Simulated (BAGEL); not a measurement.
# C2H7AlO (SMILES C[CH2][AlH][OH]) at HF/6-31G(d) (density fitting with cc-pvqz-jkfit, spherical functions)

What is the vertical ionisation energy of C2H7AlO at HF/6-31G* (density fitting with cc-pvqz-jkfit, spherical functions)? 

Program for the calculation: BAGEL 1.2.2.

4 further runs of the same task are left out: 1 that didn't finish, 3 set aside as unsound or not needed.

## Step 1: The molecule

The species is C2H7AlO (11 atoms), meant as a singlet with charge 0. As SMILES, `C[CH2][AlH][OH]`. Geometry: relaxed at PBE0-D4/def2-TZVP. This is one conformer, not always the lowest.

Bond lengths: C1–C2 1.529 Å, C2–Al3 1.957 Å, Al3–O4 1.701 Å, C1–H5 1.094 Å, C1–H6 1.094 Å, C1–H7 1.094 Å, C2–H8 1.098 Å, C2–H9 1.098 Å, Al3–H10 1.582 Å, O4–H11 0.956 Å. Some angles: C1–C2–Al3 116.3°, C2–Al3–O4 121.1°, C1–C2–H8 110.2°, C1–C2–H9 110.2°, Al3–C2–H8 107.6°, Al3–C2–H9 107.6°, C2–C1–H5 111.7°, C2–C1–H6 112.3°, C2–C1–H7 111.7°, C2–Al3–H10 123.9°.

## Step 2: The energy at HF/6-31G(d) (density fitting with cc-pvqz-jkfit, spherical functions)

Contents of job.json:

```json
{ "bagel" : [

{
  "title" : "molecule",
  "basis" : "6-31gs.json",
  "df_basis" : "cc-pvqz-jkfit",
  "angstrom" : true,
  "geometry" : [
    { "atom" : "C", "xyz" : [   -1.111600,    0.829400,    0.106400 ] },
    { "atom" : "C", "xyz" : [    0.175900,    0.388000,    0.802000 ] },
    { "atom" : "Al", "xyz" : [    1.254500,   -0.947900,   -0.137800 ] },
    { "atom" : "O", "xyz" : [    0.762600,   -1.576800,   -1.639300 ] },
    { "atom" : "H", "xyz" : [   -1.791000,   -0.011900,   -0.058700 ] },
    { "atom" : "H", "xyz" : [   -1.662600,    1.575000,    0.687600 ] },
    { "atom" : "H", "xyz" : [   -0.910600,    1.273300,   -0.872900 ] },
    { "atom" : "H", "xyz" : [   -0.049300,   -0.010000,    1.800700 ] },
    { "atom" : "H", "xyz" : [    0.818800,    1.256800,    0.997900 ] },
    { "atom" : "H", "xyz" : [    2.622300,   -1.522700,    0.412400 ] },
    { "atom" : "H", "xyz" : [   -0.043800,   -1.310100,   -2.077800 ] }
  ]
},
{ "title" : "hf" },
{ "title" : "print", "file" : "orbitals.molden", "orbitals" : true }

]}
```

The basis set 6-31G* is read from a file made from the Basis Set Exchange's data (not shown).

Run with:

```sh
BAGEL_NUM_THREADS=1 BAGEL job.json > job.out
```

Output:

```text
* using 1 threads per process

  ===============================================================
  ===============================================================

  *** Geometry ***

  { "atom" : "C", "xyz" : [     -2.100620,      1.567339,      0.201067 ] },
  { "atom" : "C", "xyz" : [      0.332403,      0.733214,      1.515560 ] },
  { "atom" : "Al", "xyz" : [      2.370661,     -1.791271,     -0.260404 ] },
  { "atom" : "O", "xyz" : [      1.441105,     -2.979720,     -3.097828 ] },
  { "atom" : "H", "xyz" : [     -3.384499,     -0.022488,     -0.110927 ] },
  { "atom" : "H", "xyz" : [     -3.141859,      2.976319,      1.299376 ] },
  { "atom" : "H", "xyz" : [     -1.720785,      2.406188,     -1.649542 ] },
  { "atom" : "H", "xyz" : [     -0.093163,     -0.018897,      3.402830 ] },
  { "atom" : "H", "xyz" : [      1.547308,      2.375008,      1.885758 ] },
  { "atom" : "H", "xyz" : [      4.955429,     -2.877486,      0.779323 ] },
  { "atom" : "H", "xyz" : [     -0.082770,     -2.475730,     -3.926473 ] },

  Number of auxiliary basis functions:      823

  Since a DF basis is specified, we compute 2- and 3-index integrals:
    o Being stored without compression. Storage requirement is 0.036 GB

  Number of basis functions:       74
  Number of electrons      :       40

    * METHOD: MOLECULE                             0.54

  *** RHF ***

  === Nuclear Repulsion ===
   154.6978061341

      * DIIS with orbital gradients will be used.

  === RHF iteration (6-31gs.json) ===
      0       -396.36457770          0.02432305           0.08
      1       -396.52557669          0.01517629           0.08
      2       -396.61346392          0.00191727           0.08
      3       -396.61525934          0.00062089           0.09
      4       -396.61543212          0.00008504           0.08
      5       -396.61543766          0.00001740           0.07
      6       -396.61543794          0.00000451           0.07
      7       -396.61543796          0.00000123           0.07
      8       -396.61543796          0.00000038           0.07
      9       -396.61543796          0.00000011           0.07
     10       -396.61543796          0.00000004           0.07
     11       -396.61543796          0.00000002           0.07
     12       -396.61543796          0.00000000           0.08
    * SCF iteration converged.

    * Permanent dipole moment:
           (    0.577429,    -0.508908,    -0.184528) a.u.

    * METHOD: HF                                   1.17

    * METHOD: PRINT                                0.01

  ===============================================================
```

It took 2 s on 1 thread of Intel Xeon 6975P-C (Granite Rapids), shared host; peak memory 0.15 GiB.

## Step 3: The doublet cation

Contents of input.json:

```json
{ "bagel" : [

{
  "title" : "molecule",
  "basis" : "6-31gs.json",
  "df_basis" : "cc-pvqz-jkfit",
  "angstrom" : true,
  "geometry" : [
    { "atom" : "C", "xyz" : [      -1.111600,       0.829400,       0.106400 ] },
    { "atom" : "C", "xyz" : [       0.175900,       0.388000,       0.802000 ] },
    { "atom" : "Al", "xyz" : [       1.254500,      -0.947900,      -0.137800 ] },
    { "atom" : "O", "xyz" : [       0.762600,      -1.576800,      -1.639300 ] },
    { "atom" : "H", "xyz" : [      -1.791000,      -0.011900,      -0.058700 ] },
    { "atom" : "H", "xyz" : [      -1.662600,       1.575000,       0.687600 ] },
    { "atom" : "H", "xyz" : [      -0.910600,       1.273300,      -0.872900 ] },
    { "atom" : "H", "xyz" : [      -0.049300,      -0.010000,       1.800700 ] },
    { "atom" : "H", "xyz" : [       0.818800,       1.256800,       0.997900 ] },
    { "atom" : "H", "xyz" : [       2.622300,      -1.522700,       0.412400 ] },
    { "atom" : "H", "xyz" : [      -0.043800,      -1.310100,      -2.077800 ] }
  ]
},

{
  "title" : "uhf",
  "charge" : 1,
  "nopen" : 1
},

{
  "title" : "print",
  "file" : "orbitals.molden",
  "orbitals" : true
}

]}
```

The basis set 6-31G* is read from a file made from the Basis Set Exchange's data (not shown).

Run with:

```sh
BAGEL_NUM_THREADS=1 BAGEL input.json > input.out
```

Output:

```text
* using 1 threads per process

  ===============================================================
  ===============================================================

  *** Geometry ***

  { "atom" : "C", "xyz" : [     -2.100620,      1.567339,      0.201067 ] },
  { "atom" : "C", "xyz" : [      0.332403,      0.733214,      1.515560 ] },
  { "atom" : "Al", "xyz" : [      2.370661,     -1.791271,     -0.260404 ] },
  { "atom" : "O", "xyz" : [      1.441105,     -2.979720,     -3.097828 ] },
  { "atom" : "H", "xyz" : [     -3.384499,     -0.022488,     -0.110927 ] },
  { "atom" : "H", "xyz" : [     -3.141859,      2.976319,      1.299376 ] },
  { "atom" : "H", "xyz" : [     -1.720785,      2.406188,     -1.649542 ] },
  { "atom" : "H", "xyz" : [     -0.093163,     -0.018897,      3.402830 ] },
  { "atom" : "H", "xyz" : [      1.547308,      2.375008,      1.885758 ] },
  { "atom" : "H", "xyz" : [      4.955429,     -2.877486,      0.779323 ] },
  { "atom" : "H", "xyz" : [     -0.082770,     -2.475730,     -3.926473 ] },

  Number of auxiliary basis functions:      823

  Since a DF basis is specified, we compute 2- and 3-index integrals:
    o Being stored without compression. Storage requirement is 0.036 GB

  Number of basis functions:       74
  Number of electrons      :       40

    * METHOD: MOLECULE                             0.54

  *** Open-shell HF ***

  === Nuclear Repulsion ===
   154.6978061341

      * DIIS with orbital gradients will be used.

  === UHF iteration (6-31gs.json) ===
      0       -396.02464174          0.04637124           0.15
      1       -396.15964580          0.03435055           0.16
      2       -396.21863812          0.02458511           0.15
      3       -396.27673263          0.00193012           0.15
      4       -396.27850742          0.00090193           0.15
      5       -396.27897378          0.00040129           0.16
      6       -396.27910117          0.00011099           0.15
      7       -396.27912452          0.00005797           0.17
      8       -396.27913620          0.00003855           0.20
      9       -396.27914304          0.00002509           0.15
     10       -396.27914545          0.00001452           0.15
     11       -396.27914594          0.00000801           0.15
     12       -396.27914604          0.00000483           0.15
     13       -396.27914606          0.00000298           0.15
     14       -396.27914607          0.00000176           0.15
     15       -396.27914607          0.00000121           0.15
     16       -396.27914608          0.00000099           0.15
     17       -396.27914608          0.00000067           0.16
     18       -396.27914608          0.00000042           0.15
     19       -396.27914608          0.00000025           0.15
     20       -396.27914608          0.00000016           0.15
     21       -396.27914608          0.00000011           0.15
     22       -396.27914608          0.00000007           0.15
     23       -396.27914608          0.00000005           0.15
     24       -396.27914608          0.00000003           0.16
     25       -396.27914608          0.00000002           0.16
     26       -396.27914608          0.00000001           0.16
     27       -396.27914608          0.00000001           0.16
    * SCF iteration converged.

    * S^2 (UHF) is 0.7719

    * Permanent dipole moment:
           (    0.506611,    -1.153638,    -1.266982) a.u.

    * METHOD: UHF                                  4.51

    * METHOD: PRINT                                0.01

  ===============================================================
```

Run time: 5.4 s. Hardware: 1 thread of Intel Xeon 6975P-C (Granite Rapids), shared host; peak memory 0.15 GiB.

## Step 4: Results

Level: HF/6-31G* (density fitting with cc-pvqz-jkfit, spherical functions).

| quantity | value |
| --- | --- |
| singlet C2H7AlO: total energy | -396.61544 Eh |
| singlet C2H7AlO: dipole moment | 2.01 D |
| singlet C2H7AlO: HOMO energy | -10.54 eV |
| singlet C2H7AlO: LUMO energy | 2.30 eV |
| singlet C2H7AlO: HOMO–LUMO gap | 12.84 eV |
| doublet cation: total energy | -396.27915 Eh |
| doublet cation: ⟨S²⟩ | 0.772 |
| vertical ionisation energy (to the doublet cation) | 9.151 eV |

In words: The vertical ionisation energy comes to 9.15 eV (883 kJ/mol). The negative HOMO energy of the first species, 10.54 eV, lies 1.39 eV above that difference.
